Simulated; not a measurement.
# CuI (wurtzite type): Wannier runs under varied settings

Which of these Wannier inputs for CuI (wurtzite type) end well? Each is run as it stands.

Program: an electronic-structure code. Level of theory: plane waves, PAW; the settings change from run to run, as each input shows. These are calculated values, not measurements.

1 further run of the same task is left out (it didn't finish). Runs told in other sessions of the task aren't counted.

## (1) The system as given

Symmetry: P6_3mc, No. 186, hexagonal system. The conventional cell has a = 4.246 Å, b = 4.246 Å, c = 7.001 Å, α = 90.00°, β = 90.00°, γ = 120.00°. Cu (site symmetry 3m) has 4 I at 2.60 to 2.61 Å in its first shell of neighbours. I (site symmetry 3m) is surrounded by 4 Cu at 2.60 to 2.61 Å.

As a file:

```
CELL_PARAMETERS angstrom
4.24646 0.00000 0.00000
-2.12323 3.67754 0.00000
0.00000 0.00000 7.00056
ATOMIC_POSITIONS crystal
Cu 0.33333 0.66667 0.00154
Cu 0.66667 0.33333 0.50154
I 0.33333 0.66667 0.37346
I 0.66667 0.33333 0.87346
```

The cell was relaxed beforehand with r2SCAN; those runs aren't shown. No spin polarisation is used; should the compound be magnetic, its bands and low-energy spectrum would differ. No run includes spin-orbit coupling, which matters for I.

## (2) Try 1

The input, input.yaml:

```yaml
crystal:
  lattice:
    - [4.2464565434, 0.0, 0.0]
    - [-2.1232282717, 3.6775392427, 0.0]
    - [0.0, 0.0, 7.0005586693]
  atoms:
    - { symbol: Cu, position: [0.3333333333, 0.6666666667, 0.0015351594] }
    - { symbol: Cu, position: [0.6666666667, 0.3333333333, 0.5015351594] }
    - { symbol: I, position: [0.3333333333, 0.6666666667, 0.3734648406] }
    - { symbol: I, position: [0.6666666667, 0.3333333333, 0.8734648406] }
kpoints:
  mp_grid: { grid: [6, 6, 4] }
  band_path:
    path:
      - [[0.0, 0.0, 0.0], [0.5, -1.587580759569e-18, -3.123330262555e-19], [0.3333333333333, 0.3333333333333, -6.246660525111e-19], [0.0, 0.0, 0.0], [-1.911905862796e-52, -2.308058418101e-36, 0.5], [0.5, -1.673861298795e-18, 0.5], [0.3333333333333, 0.3333333333333, 0.5], [-1.911905862796e-52, -2.308058418101e-36, 0.5]]
      - [[0.5, -1.673861298795e-18, 0.5], [0.5, -1.587580759569e-18, -3.123330262555e-19]]
      - [[0.3333333333333, 0.3333333333333, 0.5], [0.3333333333333, 0.3333333333333, -6.246660525111e-19]]
    npoints: 10
hamiltonian:
  xc: pbe
scf:
  occupations: { method: fixed }
  n_extra_bands: 16
output:
  forces: false
  stress: false
  eigenvalues: true
  wannier:
    kmesh: [6, 6, 2]
    projections:
      - { species: I, l: s, shell: 5 }
      - { species: I, l: p, shell: 5 }
      - { species: Cu, l: s, shell: 4 }
      - { species: Cu, l: p, shell: 4 }
    minimise: true
    write_hr: true
    conv_tol: 1.0e-08
    max_iter: 3000
    disentanglement: { window: [-17.56, 25.65], frozen_window: [4.94, 11.15] }
  write_density: true
  write_potential: true
  elf: true
  volumetric_format: npy
```

Started as:

```sh
$ dft run input.yaml --threads 4 --pin off --max-ram 3686MiB --backend cpu --events-out ev --progress --plain --runs-dir out
```

The program printed:

```text
Warning: RAYON_NUM_THREADS=4 ignored (pool sized by the plan → 4); use --threads N
Cu: the file doesn't list 4p, so it is added from the neutral free atom; the dataset's partial waves leave at most 6.3e-4 of an orbital's norm unspanned inside its sphere
scf.n_extra_bands = 16 over 36 filled bands (N_el = 72.0): the run solves 52 bands
Engine: dft, aarch64-unknown-linux-gnu
Pseudopotentials: kind: paw
Pseudopotential: Cu, paw, valence charge 19, recommended cutoff 420 eV (normal), Cu.paw
Pseudopotential: I, paw, valence charge 17, recommended cutoff 420 eV (normal), I.paw
Functional definition: PBE
  parameter kappa = 0.804
  parameter beta = 0.06672455060314922
  exchange = pbe_x(kappa = kappa, mu = beta*pi^2/3)
  correlation = pbe_c(beta = beta)
Crystal: 4 atoms, lattice volume = 109.324 Å³
Basis set: ecut = 420 eV, 2105 PW (Γ)
Bands: 52, of which v1, the nominal top of the filled ones, is band 36 counted from 1 (35 counted from 0)
Symmetry: 12 space group operations
Space group: P63mc (ITA 186), of the structure as read, at distance tolerance 4.8e-5 Å
k-points: 21 of 144 (time reversal used)
Non-local potential: Cu, projectors of the file, l = 0: 3, l = 1: 2, l = 2: 3, l = 3: 1
Non-local potential: I, projectors of the file, l = 0: 2, l = 1: 2, l = 2: 2, l = 3: 2
PAW form: soft (Blöchl's): semilocal exchange-correlation on the pseudo side does not see the compensation charge
PAW one-centre angular grid: Cu, 590 points (default); XC on 64 Gauss nodes
PAW one-centre angular grid: I, 590 points (default); XC on 64 Gauss nodes
Initial density: superposition of atomic densities (neutral atoms: chi_scale 0, normalization atom), corrected by the library's trained network
Initial wavefunctions: pseudopotential atomic-orbital guess
Functional: x = pbe(κ = 0.804, μ = 0.2195149727645171), c = pbe(β = 0.06672455060314922)
SCF iter   1: F=—  HF=-28276.708615 eV  |F-HF|=—  |Δ(HF+E_count)|=         —  Δρ=1.18e-3  dr2=9.92e-4  ethr=1.77e-3  ⟨swp⟩=5.1  Hψ=3708  notcnv=0  defer=291
preconditioner: auto → Resta (q_TF=auto, 2.545 Å⁻¹)  ε∞=4.2  [insulator: Δε(μ)=1.217 eV  Ē_g=11.983 eV  n_scr=34 (ndim 8)  ℏωp=21.3 eV  f_vac=0.168  ε∞_Penn≈4.2]
SCF iter   2: F=—  HF=-28276.709436 eV  |F-HF|=—  |Δ(HF+E_count)|=   8.21e-4  Δρ=1.32e-3  dr2=1.09e-3  ethr=1.38e-6  ⟨swp⟩=2.8  Hψ=2109  notcnv=0  defer=292
SCF iter   3: F=—  HF=-28276.709199 eV  |F-HF|=—  |Δ(HF+E_count)|=   2.38e-4  Δρ=2.99e-4  dr2=1.40e-4  ethr=1.38e-6  ⟨swp⟩=2.0  Hψ=1194  notcnv=0  defer=292
SCF iter   4: F=—  HF=-28276.709230 eV  |F-HF|=—  |Δ(HF+E_count)|=   3.14e-5  Δρ=1.32e-4  dr2=1.91e-5  ethr=1.95e-7  ⟨swp⟩=2.0  Hψ=1269  notcnv=0  defer=292
SCF iter   5: F=—  HF=-28276.709234 eV  |F-HF|=—  |Δ(HF+E_count)|=   3.59e-6  Δρ=4.29e-5  dr2=2.76e-6  ethr=2.65e-8  ⟨swp⟩=2.0  Hψ=1249  notcnv=0  defer=288
SCF iter   6: F=—  HF=-28276.709236 eV  |F-HF|=—  |Δ(HF+E_count)|=   2.09e-6  Δρ=1.25e-5  dr2=2.23e-7  ethr=3.84e-9  ⟨swp⟩=2.0  Hψ=1369  notcnv=0  defer=290
SCF iter   7: F=—  HF=-28276.709236 eV  |F-HF|=—  |Δ(HF+E_count)|=   4.14e-7  Δρ=1.56e-5  dr2=1.52e-7  ethr=1.39e-10  ⟨swp⟩=14.3  Hψ=6497  notcnv=0
SCF iter   8: F=-28276.709236 eV  HF=-28276.709236 eV  |F-HF|=1.13e-8  |Δ(HF+E_count)|=   2.50e-9  Δρ=4.61e-6  dr2=1.65e-8  ethr=1.39e-10  ⟨swp⟩=1.0  Hψ=2360  notcnv=0
SCF 1 converged in 8 iterations: F = -28276.709236 eV  dr2 = 1.65e-8
NSCF: frozen V_eff on 93 k-points
NSCF: frozen V_eff on 17 k-points
the Wannier pass solved 17 of the 72 points of its mesh, and has the states at the others by symmetry: states obtained by the crystal's operations at points that were solved too leave a residual of 6.71e-13 eV (read by the count's bands and the next), within 6.67e-6 eV
NSCF: frozen V_eff on 17 k-points
the Wannier pass solved 17 of the 72 points of its mesh, and has the states at the others by symmetry: states obtained by the crystal's operations at points that were solved too leave a residual of 4.99e-13 eV (read by the count's bands and the next), within 6.67e-6 eV
SCF converged after 8 iterations
Free energy (F): -28276.709236 eV
Harris-Foulkes:  -28276.709236 eV  (|F-HF|=1.13e-8)
Internal energy: -28276.709236 eV  (E = F + TS)
E sigma→0 (E₀):  -28276.709236 eV
Fermi energy:    8.438463 eV
--- Per-component energies (eV) ---
  E_band       = -1719.644185
  E_kinetic    = 979.506079
  E_local      = -15175.247706  (includes V_loc(G=0)·N_el)
  E_nonlocal   = 626.600785
  E_hartree    = 7058.155231
  E_xc         = -430.957281
  E_vxc        = -482.761434  (∫ρ·V_xc dr)
  E_paw        = -12984.052977  (= ΣΔE_a)
  E_vpaw       = -1784.037827  (= ΣTr[D̂ρ^β])
  E_aug_tail   = 0.000657  (compensation charges beyond the density's cutoff)
  E_ewald      = -8350.714024
  E_smearing   = -0.000000  (= −TS)
  E_closure    = 0.000000  (closes the sum)
  Σ components = -28276.709236   (vs F -28276.709236, Δ=0.00e0)
--- Band table (eV; the first three rows and the last of 21) ---
  k-point 0: bands = ["-103.1261", "-103.1261", "-60.5415", "-60.5415", "-60.5381", "-60.5381", "-60.5381", "-60.5381", "-37.3542", "-37.3542", "-37.3509", "-37.3509", "-37.3507", "-37.3507", "-37.3458", "-37.3458", "-37.3456", "-37.3456", "-5.6961", "-5.1219", "2.6937", "4.6866", "4.7399", "4.7399", "4.7418", "4.7418", "6.4491", "6.4491", "6.5523", "6.5523", "6.5635", "7.7041", "7.7041", "8.3594", "8.4385", "8.4385", "9.6497", "10.5028", "13.2950", "13.2950", "13.4148", "14.4597", "14.4597", "16.3552", "16.5266", "16.5266", "16.5522", "17.5115", "18.1869", "18.1869", "18.1988", "21.1602"]
  k-point 1: bands = ["-103.1261", "-103.1261", "-60.5415", "-60.5415", "-60.5381", "-60.5381", "-60.5381", "-60.5381", "-37.3542", "-37.3542", "-37.3509", "-37.3509", "-37.3507", "-37.3507", "-37.3458", "-37.3458", "-37.3457", "-37.3457", "-5.6208", "-5.2162", "2.9654", "4.3703", "4.7368", "4.7368", "4.7380", "4.7380", "6.4701", "6.4701", "6.5446", "6.5446", "6.7038", "7.7498", "7.7969", "7.7969", "8.3156", "8.3156", "10.4263", "10.6033", "13.1872", "13.3894", "13.3894", "14.1783", "14.1783", "15.4263", "16.6495", "17.0043", "17.0043", "18.0293", "18.7160", "18.7977", "18.7977", "20.2153"]
  k-point 2: bands = ["-103.1261", "-103.1261", "-60.5415", "-60.5415", "-60.5381", "-60.5381", "-60.5381", "-60.5381", "-37.3542", "-37.3542", "-37.3508", "-37.3508", "-37.3508", "-37.3508", "-37.3457", "-37.3457", "-37.3457", "-37.3457", "-5.4279", "-5.4279", "3.6444", "3.6444", "4.7340", "4.7340", "4.7340", "4.7340", "6.5137", "6.5137", "6.5137", "6.5137", "7.1043", "7.1043", "8.0416", "8.0416", "8.0416", "8.0416", "10.8083", "10.8083", "13.7033", "13.7033", "13.7033", "13.7033", "13.8677", "13.8677", "17.2009", "17.2009", "18.2802", "18.2802", "18.2802", "18.2802", "20.4120", "20.4120"]
  k-point 20: bands = ["-103.1261", "-103.1261", "-60.5415", "-60.5415", "-60.5382", "-60.5382", "-60.5382", "-60.5382", "-37.3539", "-37.3539", "-37.3509", "-37.3509", "-37.3508", "-37.3508", "-37.3455", "-37.3455", "-37.3455", "-37.3455", "-4.9580", "-4.9580", "2.9740", "2.9740", "3.8938", "3.8938", "4.8030", "4.8030", "6.4184", "6.4184", "6.5480", "6.5480", "6.7252", "6.7252", "6.8424", "6.8424", "7.3194", "7.3194", "11.6874", "11.6874", "13.4650", "13.4650", "14.3138", "14.3138", "16.2640", "16.2640", "16.5632", "16.5632", "19.7699", "19.7699", "21.2410", "21.2410", "22.4909", "22.4909"]
Wannier search: line search 1 of at most 3000: gauge-dependent spread (as the search counts it) 111.3709467 Å², largest recent change 4.2e1 Å² and fall left 1.2e1 Å² against conv_tol 1.0e-8 Å², 0 stops escaped
Error: MLWF gauge products (tight-binding model / AHC scan) refused: disentanglement did not converge (10000 iterations: Ω_I 22.690061 Å², its fractional change at most 4.396e-10 over the stop's window, against a conv_tol of 1e-10) — raise output.wannier.disentanglement.mix (β = 1.0 is wannier90's bcc-Fe tutorial18 setting) or try other windows
```

Wall time 41 s (4 threads of Arm Neoverse V2, shared host); peak memory 0.61 GiB.

The run did not converge. The last message names the cause.

## (3) Try 2

Changes to input.yaml since step 2:

```diff
@@ -29,7 +29,3 @@
     kmesh: [6, 6, 2]
-    projections:
-      - { species: I, l: s, shell: 5 }
-      - { species: I, l: p, shell: 5 }
-      - { species: Cu, l: s, shell: 4 }
-      - { species: Cu, l: p, shell: 4 }
+    projections: [{ species: Cu, l: d, shell: 3 }, { species: I, l: p, shell: 5 }]
     minimise: true
@@ -38,6 +34,2 @@
     max_iter: 3000
-    disentanglement: { window: [-17.56, 25.65], frozen_window: [4.94, 11.15] }
-  write_density: true
-  write_potential: true
-  elf: true
-  volumetric_format: npy
+    disentanglement: { window: [-1.56, 18.65], frozen_window: [4.94, 10.65] }
```

Started as:

```sh
$ dft run input.yaml --threads 4 --pin off --max-ram 3686MiB --backend cpu --events-out ev --progress --plain --runs-dir out
```

The program printed:

```text
Warning: RAYON_NUM_THREADS=4 ignored (pool sized by the plan → 4); use --threads N
scf.n_extra_bands = 16 over 36 filled bands (N_el = 72.0): the run solves 52 bands
[... 9 set-up lines as earlier in the session ...]
Crystal: 4 atoms, lattice volume = 109.324 Å³
Basis set: ecut = 420 eV, 2105 PW (Γ)
Bands: 52, of which v1, the nominal top of the filled ones, is band 36 counted from 1 (35 counted from 0)
[... 2 set-up lines as earlier in the session ...]
k-points: 21 of 144 (time reversal used)
[... 8 set-up lines as earlier in the session ...]
SCF iter   1: F=—  HF=-28276.708615 eV  |F-HF|=—  |Δ(HF+E_count)|=         —  Δρ=1.18e-3  dr2=9.92e-4  ethr=1.77e-3  ⟨swp⟩=5.1  Hψ=3708  notcnv=0  defer=291
preconditioner: auto → Resta (q_TF=auto, 2.545 Å⁻¹)  ε∞=4.2  [insulator: Δε(μ)=1.217 eV  Ē_g=11.983 eV  n_scr=34 (ndim 8)  ℏωp=21.3 eV  f_vac=0.168  ε∞_Penn≈4.2]
SCF iter   2: F=—  HF=-28276.709436 eV  |F-HF|=—  |Δ(HF+E_count)|=   8.21e-4  Δρ=1.32e-3  dr2=1.09e-3  ethr=1.38e-6  ⟨swp⟩=2.8  Hψ=2109  notcnv=0  defer=292
SCF iter   3: F=—  HF=-28276.709199 eV  |F-HF|=—  |Δ(HF+E_count)|=   2.38e-4  Δρ=2.99e-4  dr2=1.40e-4  ethr=1.38e-6  ⟨swp⟩=2.0  Hψ=1194  notcnv=0  defer=292
SCF iter   4: F=—  HF=-28276.709230 eV  |F-HF|=—  |Δ(HF+E_count)|=   3.14e-5  Δρ=1.32e-4  dr2=1.91e-5  ethr=1.95e-7  ⟨swp⟩=2.0  Hψ=1269  notcnv=0  defer=292
SCF iter   5: F=—  HF=-28276.709234 eV  |F-HF|=—  |Δ(HF+E_count)|=   3.59e-6  Δρ=4.29e-5  dr2=2.76e-6  ethr=2.65e-8  ⟨swp⟩=2.0  Hψ=1249  notcnv=0  defer=288
SCF iter   6: F=—  HF=-28276.709236 eV  |F-HF|=—  |Δ(HF+E_count)|=   2.09e-6  Δρ=1.25e-5  dr2=2.23e-7  ethr=3.84e-9  ⟨swp⟩=2.0  Hψ=1369  notcnv=0  defer=290
SCF iter   7: F=—  HF=-28276.709236 eV  |F-HF|=—  |Δ(HF+E_count)|=   4.14e-7  Δρ=1.56e-5  dr2=1.52e-7  ethr=1.39e-10  ⟨swp⟩=14.3  Hψ=6497  notcnv=0
SCF iter   8: F=-28276.709236 eV  HF=-28276.709236 eV  |F-HF|=1.13e-8  |Δ(HF+E_count)|=   2.50e-9  Δρ=4.61e-6  dr2=1.65e-8  ethr=1.39e-10  ⟨swp⟩=1.0  Hψ=2360  notcnv=0
SCF 1 converged in 8 iterations: F = -28276.709236 eV  dr2 = 1.65e-8
NSCF: frozen V_eff on 93 k-points
NSCF: frozen V_eff on 17 k-points
the Wannier pass solved 17 of the 72 points of its mesh, and has the states at the others by symmetry: states obtained by the crystal's operations at points that were solved too leave a residual of 6.71e-13 eV (read by the count's bands and the next), within 6.67e-6 eV
NSCF: frozen V_eff on 17 k-points
the Wannier pass solved 17 of the 72 points of its mesh, and has the states at the others by symmetry: states obtained by the crystal's operations at points that were solved too leave a residual of 4.99e-13 eV (read by the count's bands and the next), within 6.67e-6 eV
SCF converged after 8 iterations
Free energy (F): -28276.709236 eV
Harris-Foulkes:  -28276.709236 eV  (|F-HF|=1.13e-8)
Internal energy: -28276.709236 eV  (E = F + TS)
E sigma→0 (E₀):  -28276.709236 eV
Fermi energy:    8.438463 eV
--- Per-component energies (eV) ---
  E_band       = -1719.644185
  E_kinetic    = 979.506079
  E_local      = -15175.247706  (includes V_loc(G=0)·N_el)
  E_nonlocal   = 626.600785
  E_hartree    = 7058.155231
  E_xc         = -430.957281
  E_vxc        = -482.761434  (∫ρ·V_xc dr)
  E_paw        = -12984.052977  (= ΣΔE_a)
  E_vpaw       = -1784.037827  (= ΣTr[D̂ρ^β])
  E_aug_tail   = 0.000657  (compensation charges beyond the density's cutoff)
  E_ewald      = -8350.714024
  E_smearing   = -0.000000  (= −TS)
  E_closure    = 0.000000  (closes the sum)
  Σ components = -28276.709236   (vs F -28276.709236, Δ=0.00e0)
--- Band table (eV; the first three rows and the last of 21) ---
  k-point 0: bands = ["-103.1261", "-103.1261", "-60.5415", "-60.5415", "-60.5381", "-60.5381", "-60.5381", "-60.5381", "-37.3542", "-37.3542", "-37.3509", "-37.3509", "-37.3507", "-37.3507", "-37.3458", "-37.3458", "-37.3456", "-37.3456", "-5.6961", "-5.1219", "2.6937", "4.6866", "4.7399", "4.7399", "4.7418", "4.7418", "6.4491", "6.4491", "6.5523", "6.5523", "6.5635", "7.7041", "7.7041", "8.3594", "8.4385", "8.4385", "9.6497", "10.5028", "13.2950", "13.2950", "13.4148", "14.4597", "14.4597", "16.3552", "16.5266", "16.5266", "16.5522", "17.5115", "18.1869", "18.1869", "18.1988", "21.1602"]
  k-point 1: bands = ["-103.1261", "-103.1261", "-60.5415", "-60.5415", "-60.5381", "-60.5381", "-60.5381", "-60.5381", "-37.3542", "-37.3542", "-37.3509", "-37.3509", "-37.3507", "-37.3507", "-37.3458", "-37.3458", "-37.3457", "-37.3457", "-5.6208", "-5.2162", "2.9654", "4.3703", "4.7368", "4.7368", "4.7380", "4.7380", "6.4701", "6.4701", "6.5446", "6.5446", "6.7038", "7.7498", "7.7969", "7.7969", "8.3156", "8.3156", "10.4263", "10.6033", "13.1872", "13.3894", "13.3894", "14.1783", "14.1783", "15.4263", "16.6495", "17.0043", "17.0043", "18.0293", "18.7160", "18.7977", "18.7977", "20.2153"]
  k-point 2: bands = ["-103.1261", "-103.1261", "-60.5415", "-60.5415", "-60.5381", "-60.5381", "-60.5381", "-60.5381", "-37.3542", "-37.3542", "-37.3508", "-37.3508", "-37.3508", "-37.3508", "-37.3457", "-37.3457", "-37.3457", "-37.3457", "-5.4279", "-5.4279", "3.6444", "3.6444", "4.7340", "4.7340", "4.7340", "4.7340", "6.5137", "6.5137", "6.5137", "6.5137", "7.1043", "7.1043", "8.0416", "8.0416", "8.0416", "8.0416", "10.8083", "10.8083", "13.7033", "13.7033", "13.7033", "13.7033", "13.8677", "13.8677", "17.2009", "17.2009", "18.2802", "18.2802", "18.2802", "18.2802", "20.4120", "20.4120"]
  k-point 20: bands = ["-103.1261", "-103.1261", "-60.5415", "-60.5415", "-60.5382", "-60.5382", "-60.5382", "-60.5382", "-37.3539", "-37.3539", "-37.3509", "-37.3509", "-37.3508", "-37.3508", "-37.3455", "-37.3455", "-37.3455", "-37.3455", "-4.9580", "-4.9580", "2.9740", "2.9740", "3.8938", "3.8938", "4.8030", "4.8030", "6.4184", "6.4184", "6.5480", "6.5480", "6.7252", "6.7252", "6.8424", "6.8424", "7.3194", "7.3194", "11.6874", "11.6874", "13.4650", "13.4650", "14.3138", "14.3138", "16.2640", "16.2640", "16.5632", "16.5632", "19.7699", "19.7699", "21.2410", "21.2410", "22.4909", "22.4909"]
Error: a combination of the trial orbitals is all but absent from the optimal subspace at ik = 0: its weight there is 3.6e-15 of the largest combination's or less, which the computation cannot tell from zero, so that the projections give no starting gauge (the trial orbitals are those of output.wannier.projections, and ik = 0 is k-point 1 of the .win and .amn files); move output.wannier.disentanglement.frozen_window, whose bands are always kept in the subspace
```

Run time: 18 s. Hardware: 4 threads of Arm Neoverse V2, shared host; peak memory 0.57 GiB.

**Diagnosis.** It ended in an error. Some combination of the trial orbitals has almost no weight, at one k point, in the states chosen from the window. To mend it, choose trial orbitals that match the bands, or move the windows as the message advises.

## (4) Try 3

Changes to input.yaml since step 3:

```diff
@@ -22,3 +22,3 @@
   occupations: { method: fixed }
-  n_extra_bands: 16
+  n_extra_bands: 6
 output:
@@ -29,3 +29,3 @@
     kmesh: [6, 6, 2]
-    projections: [{ species: Cu, l: d, shell: 3 }, { species: I, l: p, shell: 5 }]
+    projections: []
     minimise: true
@@ -33,3 +33,2 @@
     conv_tol: 1.0e-08
-    max_iter: 3000
-    disentanglement: { window: [-1.56, 18.65], frozen_window: [4.94, 10.65] }
+    max_iter: 1000
```

Started as:

```sh
$ dft run input.yaml --threads 4 --pin off --max-ram 3686MiB --backend cpu --events-out ev --progress --plain --runs-dir out
```

The program printed:

```text
Error: invalid value for `output.wannier.projections`: must list at least one trial orbital
```

Wall time 0.05 s (4 threads of Arm Neoverse V2, shared host); peak memory 0.075 GiB.

**Diagnosis.** Refused before any calculation. No trial orbital is listed. Cure: list the trial orbitals.

## (5) Summary

| try | settings | ended | fault | time |
| --- | --- | --- | --- | --- |
| 1 | PBE, 16 functions, 6×6×2, window -17.56 to 25.65 eV, frozen 4.94 to 11.15 eV | not converged | see the message | 41 s |
| 2 | PBE, 16 functions, 6×6×2, window -1.56 to 18.65 eV, frozen 4.94 to 10.65 eV | stopped by an error | some combination of the trial orbitals has almost no weight, at one k point, in the states chosen from the window | 18 s |
| 3 | PBE, 0 functions, 6×6×2 | refused | no trial orbital is listed | 0.05 s |

1 not converged, 1 stopped by an error, 1 refused. No run passed without a fault or warning, so no result is quoted.
